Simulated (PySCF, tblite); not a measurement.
**C9H10Cl−: geometry, infrared bands and NMR shifts**

What infrared bands and NMR shifts should C9H10Cl− (`[C-]#C[C@@H](C(=C)Cl)C1CCC1`) show?

The runs use tblite 0.8.0 and PySCF 2.14.0, with density-fitted response routines of our own; the level of theory stands in each step. All values are computed, except where a source is named. Atoms are numbered from 0 throughout.

## 1. The molecule as given

20 atoms, charge -1, multiplicity 1; geometry from: force field or distance geometry start.

Bonds of the start (Å): C0–C1 1.55, C1–C2 1.47, C2–C3 1.52, C3–C4 1.35, C3–Cl5 1.73, C2–C6 1.54, C6–C7 1.56, C7–C8 1.55, C8–C9 1.54, C9–C6 1.57, C2–H10 1.09, C4–H11 1.08, C4–H12 1.08, C6–H13 1.10, C7–H14 1.10, C7–H15 1.10, C8–H16 1.10, C8–H17 1.09, C9–H18 1.09, C9–H19 1.10.

## 2. Optimising the geometry with GFN2-xTB

Job settings and geometry (Å):

```
{"job": {"kind": "relax", "xc": "GFN2-xTB", "basis": "xTB"}, "charge": -1, "multiplicity": 1}
C      1.334500    -3.560100    -0.703600
C      1.096400    -2.077600    -0.314500
C      0.875900    -0.688200     0.107300
C      1.987200     0.219000    -0.384300
C      2.785300     0.913600     0.447800
Cl     2.241400     0.333900    -2.091700
C     -0.478300    -0.176800    -0.426000
C     -0.969400     1.200600     0.116400
C     -2.395600     0.605100     0.095300
C     -1.755000    -0.782400     0.250700
H      0.842200    -0.666200     1.200700
H      2.670200     0.876700     1.520900
H      3.575300     1.548100     0.061100
H     -0.548800    -0.237000    -1.522400
H     -0.812800     2.058800    -0.547500
H     -0.623700     1.451400     1.130200
H     -2.923300     0.752400    -0.855000
H     -3.056300     0.915000     0.911600
H     -2.238100    -1.588700    -0.296400
H     -1.612200    -1.087000     1.296500
```

Command:

```sh
> OMP_NUM_THREADS=1 python probes_run.py task.json out
```

The driver reads the jobs from task.json and runs them one after another.

What it wrote:

```text
step      E/eV     max force
  0    -784.81062   11.214
  1    -787.33067    1.722
  2    -787.40323    2.832
  3    -787.49362    0.823
  4    -787.51812    0.597
  5    -787.53437    0.473
  6    -787.54676    0.342
  7    -787.55758    0.322
  8    -787.56336    0.266
  9    -787.56833    0.191
 10    -787.57196    0.161
 11    -787.57560    0.177
 12    -787.57970    0.176
 13    -787.58430    0.204
 14    -787.58862    0.228
 15    -787.59266    0.212
 16    -787.59685    0.176
 17    -787.60112    0.208
 18    -787.60469    0.148
 19    -787.60733    0.119
 20    -787.60966    0.125
 21    -787.61250    0.185
 22    -787.61636    0.214
 23    -787.62116    0.156
 24    -787.62640    0.167
 25    -787.63139    0.143
 26    -787.63594    0.165
 27    -787.64039    0.153
 28    -787.64473    0.131
 29    -787.64887    0.125
 30    -787.65255    0.159
 31    -787.65519    0.132
 32    -787.65696    0.108
 33    -787.65851    0.105
 34    -787.66030    0.106
 35    -787.66260    0.136
 36    -787.66513    0.110
 37    -787.66736    0.117
 38    -787.66912    0.103
 39    -787.67052    0.114
 40    -787.67190    0.103
 41    -787.67318    0.070
 42    -787.67409    0.071
 43    -787.67518    0.067
 44    -787.67626    0.067
 45    -787.67714    0.061
 46    -787.67770    0.054
 47    -787.67814    0.042
 48    -787.67856    0.043
 49    -787.67899    0.057
 50    -787.67940    0.061
 51    -787.67974    0.040
 52    -787.67998    0.034
 53    -787.68017    0.039
 54    -787.68036    0.033
 55    -787.68051    0.032
 56    -787.68062    0.020
 57    -787.68069    0.018
 58    -787.68077    0.023
 59    -787.68086    0.024
 60    -787.68093    0.016
 61    -787.68097    0.016
 62    -787.68102    0.019
 63    -787.68108    0.023
 64    -787.68115    0.022
 65    -787.68121    0.017
 66    -787.68125    0.013
 67    -787.68129    0.018
 68    -787.68135    0.020
 69    -787.68140    0.018
 70    -787.68145    0.014
 71    -787.68148    0.012
 72    -787.68151    0.010
 73    -787.68153    0.010
```

Step by step: (not every step is listed)

```csv
step,energy from step 0 (eV),largest force (eV/Å)
0,0.0000,11.2139
1,-2.5201,1.7217
2,-2.5926,2.8323
3,-2.6830,0.8235
4,-2.7075,0.5969
5,-2.7237,0.4727
6,-2.7361,0.3417
7,-2.7470,0.3216
8,-2.7527,0.2661
14,-2.7780,0.2278
20,-2.7990,0.1246
26,-2.8253,0.1646
32,-2.8463,0.1083
38,-2.8585,0.1025
44,-2.8656,0.0671
50,-2.8688,0.0612
56,-2.8700,0.0202
62,-2.8704,0.0194
68,-2.8707,0.0201
69,-2.8708,0.0184
70,-2.8708,0.0141
71,-2.8709,0.0122
72,-2.8709,0.0103
73,-2.8709,0.0095
```

Distances of close pairs at the start and the end, largest changes first:

```csv
bond,before (Å),after (Å),change (Å)
C0–C1,1.551,1.222,-0.330
C2–C3,1.516,1.476,-0.040
C1–C2,1.469,1.506,+0.037
C6–C9,1.567,1.539,-0.027
C3–Cl5,1.730,1.749,+0.019
C2–C6,1.543,1.525,-0.018
C6–C7,1.560,1.545,-0.015
C7–C8,1.546,1.535,-0.011
```

The end geometry stands in the next job.

## 3. Vibrational analysis with GFN2-xTB

Job settings and geometry (Å):

```
{"job": {"kind": "ir", "xc": "GFN2-xTB", "basis": "xTB"}, "charge": -1, "multiplicity": 1}
C      1.373377    -3.141983    -0.364606
C      1.178608    -1.954404    -0.154848
C      0.811435    -0.530487     0.169422
C      1.951736     0.305404    -0.255695
C      2.991300     0.683278     0.497759
Cl     2.029060     0.706526    -1.956611
C     -0.513063    -0.156008    -0.487030
C     -1.108661     1.223510    -0.128318
C     -2.436784     0.543846     0.232882
C     -1.765232    -0.830711     0.101617
H      0.712628    -0.421037     1.264296
H      3.006972     0.450235     1.548593
H      3.858244     1.171968     0.086890
H     -0.442766    -0.306780    -1.566167
H     -1.150231     1.951898    -0.938407
H     -0.611540     1.681588     0.727483
H     -3.218778     0.711856    -0.508673
H     -2.840007     0.782546     1.218549
H     -2.264940    -1.547522    -0.547684
H     -1.566506    -1.313044     1.057510
```

What it wrote:

```text
mode    cm-1     km/mol
  1      36.6      0.67
  2      53.3      2.28
  3      57.9      4.47
  4     110.1      8.92
  5     119.7      5.07
  6     158.2      3.56
  7     285.8      1.17
  8     324.2      4.05
  9     340.1     10.12
 10     382.7      2.41
 11     443.6      1.01
 12     488.8      0.79
 13     504.2      5.04
 14     615.2      5.57
 15     621.8      8.06
 16     714.1      4.71
 17     734.5     34.45
 18     804.9      2.29
 19     814.1      1.91
 20     863.8      1.71
 21     909.1      6.86
 22     957.0      3.81
 23     990.0      1.27
 24    1031.3      0.28
 25    1036.9      0.94
 26    1072.7      2.48
 27    1096.3      2.55
 28    1121.7     32.27
 29    1160.1     17.04
 30    1180.1      4.48
 31    1188.8      1.02
 32    1200.2     11.82
 33    1236.4      1.34
 34    1241.8      2.94
 35    1247.6      2.99
 36    1261.6      1.78
 37    1265.8      8.35
 38    1333.4     12.97
 39    1401.9     17.43
 40    1481.1      3.45
 41    1484.3      0.57
 42    1502.8      0.81
 43    1621.6    277.74
 44    2042.7     66.62
 45    2786.8    108.18
 46    2949.7     34.84
 47    2960.8      1.68
 48    2973.5    105.15
 49    2978.9     61.49
 50    2986.8     52.37
 51    2997.8    144.37
 52    3007.6     47.42
 53    3091.5     23.22
 54    3116.0     84.52
```

Which atoms move in the most intense modes:

```csv
cm⁻¹,km/mol,atoms
1622,277.7,"C3 50 %, C4 41 %"
2043,66.6,"C1 53 %, C0 46 %"
2787,108.2,H10 93 %
2974,105.2,"H14 35 %, H17 21 %, H13 12 %, H16 12 %"
2979,61.5,"H16 48 %, H15 18 %, H18 10 %"
2987,52.4,"H15 54 %, H14 35 %"
2998,144.4,"H18 42 %, H19 27 %, H16 11 %"
3116,84.5,"H11 57 %, H12 33 %"
```

## 4. Shielding tensors: PBE0/pcSseg-1

Settings changed since step 3:

```diff
@@ -1,2 +1,2 @@
-{"job": {"kind": "ir", "xc": "GFN2-xTB", "basis": "xTB"}, "charge": -1, "multiplicity": 1}
+{"job": {"kind": "nmr", "xc": "PBE0", "basis": "pcSseg-1"}, "charge": -1, "multiplicity": 1}
 C      1.373377    -3.141983    -0.364606
```

With the program's defaults for keys left out, this is: GIAO PBE0/pcSseg-1 NMR shielding, non-relativistic, gas phase.

What it wrote:

```text
coarse grid: 17600 points
cycle   1  E = -808.1891603116  dE =  1.383e+00  |g| = 6.702e-01  |ddm| = 4.288e+00
cycle   2  E = -807.5973127702  dE =  5.918e-01  |g| = 1.456e+00  |ddm| = 4.994e+00
cycle   3  E = -808.2891894656  dE = -6.919e-01  |g| = 3.852e-01  |ddm| = 4.190e+00
cycle   4  E = -808.3297164694  dE = -4.053e-02  |g| = 1.227e-01  |ddm| = 5.964e-01
cycle   5  E = -808.3320233220  dE = -2.307e-03  |g| = 7.273e-02  |ddm| = 1.801e-01
cycle   6  E = -808.3332587649  dE = -1.235e-03  |g| = 2.042e-02  |ddm| = 8.119e-02
cycle   7  E = -808.3333585735  dE = -9.981e-05  |g| = 5.768e-03  |ddm| = 2.920e-02
cycle   8  E = -808.3333665064  dE = -7.933e-06  |g| = 2.108e-03  |ddm| = 1.255e-02
final grid: 166344 points
cycle   9  E = -808.3981456053  dE = -6.190e-05  |g| = 1.065e-02  |ddm| = 5.747e-02
cycle  10  E = -808.3981141239  dE =  3.148e-05  |g| = 1.531e-02  |ddm| = 3.025e-02
cycle  11  E = -808.3981723570  dE = -5.823e-05  |g| = 3.530e-03  |ddm| = 1.824e-02
cycle  12  E = -808.3981753143  dE = -2.957e-06  |g| = 7.518e-04  |ddm| = 5.562e-03
cycle  13  E = -808.3981754344  dE = -1.202e-07  |g| = 2.388e-04  |ddm| = 9.368e-04
cycle  14  E = -808.3981754472  dE = -1.273e-08  |g| = 8.164e-05  |ddm| = 2.639e-04
cycle  15  E = -808.3981754487  dE = -1.587e-09  |g| = 1.909e-05  |ddm| = 1.429e-04
cycle  16  E = -808.3981754488  dE = -1.023e-10  |g| = 3.882e-06  |ddm| = 4.397e-05
converged SCF energy = -808.3981754488

GIAO shielding tensors (ppm)
atom      isotropic    diamagn.    paramagn.     s11        s22        s33       span
  0 C       -0.144     287.789    -287.933   -133.105    -92.468    225.141    358.247
  1 C       90.508     258.826    -168.318    -21.356      9.653    283.229    304.585
  2 C      131.595     237.397    -105.802    116.376    129.974    148.436     32.060
  3 C       19.565     255.284    -235.719   -102.261     62.604     98.352    200.613
  4 C       78.052     250.611    -172.559    -19.334    112.577    140.913    160.246
  5 Cl     742.507    1147.571    -405.064    551.747    665.996   1009.777    458.030
  6 C      145.659     245.286     -99.627    132.721    145.957    158.298     25.577
  7 C      161.222     247.933     -86.711    149.768    151.786    182.111     32.344
  8 C      170.036     252.993     -82.957    160.947    167.840    181.321     20.374
  9 C      158.878     247.215     -88.337    147.043    148.755    180.837     33.794
 10 H       28.093      31.275      -3.182     26.426     27.303     30.552      4.126
 11 H       26.865      31.500      -4.635     23.495     25.173     31.927      8.432
 12 H       27.000      29.737      -2.737     23.573     24.705     32.723      9.150
 13 H       28.975      31.613      -2.638     25.925     28.415     32.585      6.660
 14 H       29.994      30.829      -0.835     25.949     29.034     34.999      9.051
 15 H       30.433      31.405      -0.971     26.894     30.505     33.901      7.007
 16 H       30.164      30.387      -0.223     27.159     27.381     35.954      8.795
 17 H       30.255      30.153       0.101     26.520     27.221     37.022     10.503
 18 H       29.381      30.828      -1.448     25.687     27.429     35.026      9.339
 19 H       29.632      31.239      -1.606     26.181     29.048     33.669      7.488
```

Wall time 53 s (1 thread of Arm Neoverse V1, shared host); peak memory 1 GiB.

The references, computed at this level on geometries of the same kind, shield at (ppm): ¹H TMS 31.72, ¹³C TMS 186.9, ³⁵Cl HCl 950. Their shielding less the atom's gives the shift. The references are single molecules in the gas phase.

```csv
atoms,environment,σ (ppm),δ (ppm)
C0,carbanion centre,-0.1,187.1
C3,fully substituted alkene carbon,19.6,167.4
C4,terminal =CH2 carbon,78.1,108.9
C1,alkyne carbon,90.5,96.4
C2,allylic sp3 CH,131.6,55.3
C6,sp3 CH in a ring,145.7,41.3
C9,sp3 CH2 in a ring,158.9,28.0
C7,sp3 CH2 in a ring,161.2,25.7
C8,sp3 CH2 in a ring,170.0,16.9
H11,hydrogen on a terminal =CH2 carbon,26.87,4.85
H12,hydrogen on a terminal =CH2 carbon,27.00,4.72
H10,hydrogen on an allylic sp3 CH,28.09,3.62
H13,hydrogen on an sp3 CH in a ring,28.98,2.74
H18,hydrogen on an sp3 CH2 in a ring,29.38,2.34
H19,hydrogen on an sp3 CH2 in a ring,29.63,2.08
H14,hydrogen on an sp3 CH2 in a ring,29.99,1.72
H16,hydrogen on an sp3 CH2 in a ring,30.16,1.55
H17,hydrogen on an sp3 CH2 in a ring,30.25,1.46
H15,hydrogen on an sp3 CH2 in a ring,30.43,1.28
Cl5,chlorine bonded to C,743,207
```

Charges from the same density, by scheme (e):

```csv
atoms,Mulliken,IAO,Hirshfeld,ESP fit
C0,-0.24,-0.54,-0.54,-1.07
C1,-0.49,-0.33,-0.24,0.68
C2,-0.16,-0.12,-0.04,-1.35
C3,-0.18,0.05,0.04,0.31
C4,-0.06,-0.38,-0.16,-0.50
Cl5,-0.13,-0.08,-0.06,-0.14
C6,-0.27,-0.09,-0.03,0.65
C7,-0.13,-0.28,-0.09,-0.29
C8,-0.24,-0.27,-0.08,-0.04
C9,-0.10,-0.26,-0.07,-0.24
```

Mayer bond orders: C0–C1 3.46, C1–C2 0.91, C2–C3 1.01, C3–C4 1.92, C3–Cl5 1.01, C2–C6 0.96, C6–C7 1.00, C7–C8 1.05, C8–C9 1.04, C9–C6 1.02.

Ring of atoms C6, C7, C8, C9: NICS(0) 0.6, NICS(1) -0.2, NICS(1)zz 4.5 ppm (means of both faces).

## 5. Summary of results

| quantity | value |
| --- | --- |
| strongest single infrared mode (GFN2-xTB) | 1622 cm⁻¹, 278 km/mol |
| zero-point energy (GFN2-xTB) | 97.8 kcal/mol |
| ¹³C shifts against TMS (PBE0/pcSseg-1) | 187.1, 167.4, 108.9, 96.4, 55.3, 41.3, 28.0, 25.7, 16.9 ppm |
| ¹H shifts against TMS (PBE0/pcSseg-1) | 4.85, 4.72, 3.62, 2.74, 2.34, 2.08, 1.72, 1.55, 1.46, 1.28 ppm |
| ³⁵Cl shifts against HCl (PBE0/pcSseg-1) | 207 ppm |

**Reading.** The optimisation took 73 steps and gained 2.871 eV; among the close pairs (by a distance rule), C0–C1 changed most, from 1.551 to 1.222 Å. No mode is imaginary among the 54: a minimum at this level. The strongest single mode, at 1622 cm⁻¹, moves mainly C3 and C4. GFN2-xTB is a fitted tight-binding method: band positions and strengths are rough. Its intensities can rank the bands wrongly. At PBE0/pcSseg-1: The widest tensor belongs to Cl5: span 458 ppm, with a paramagnetic part of -405 ppm.
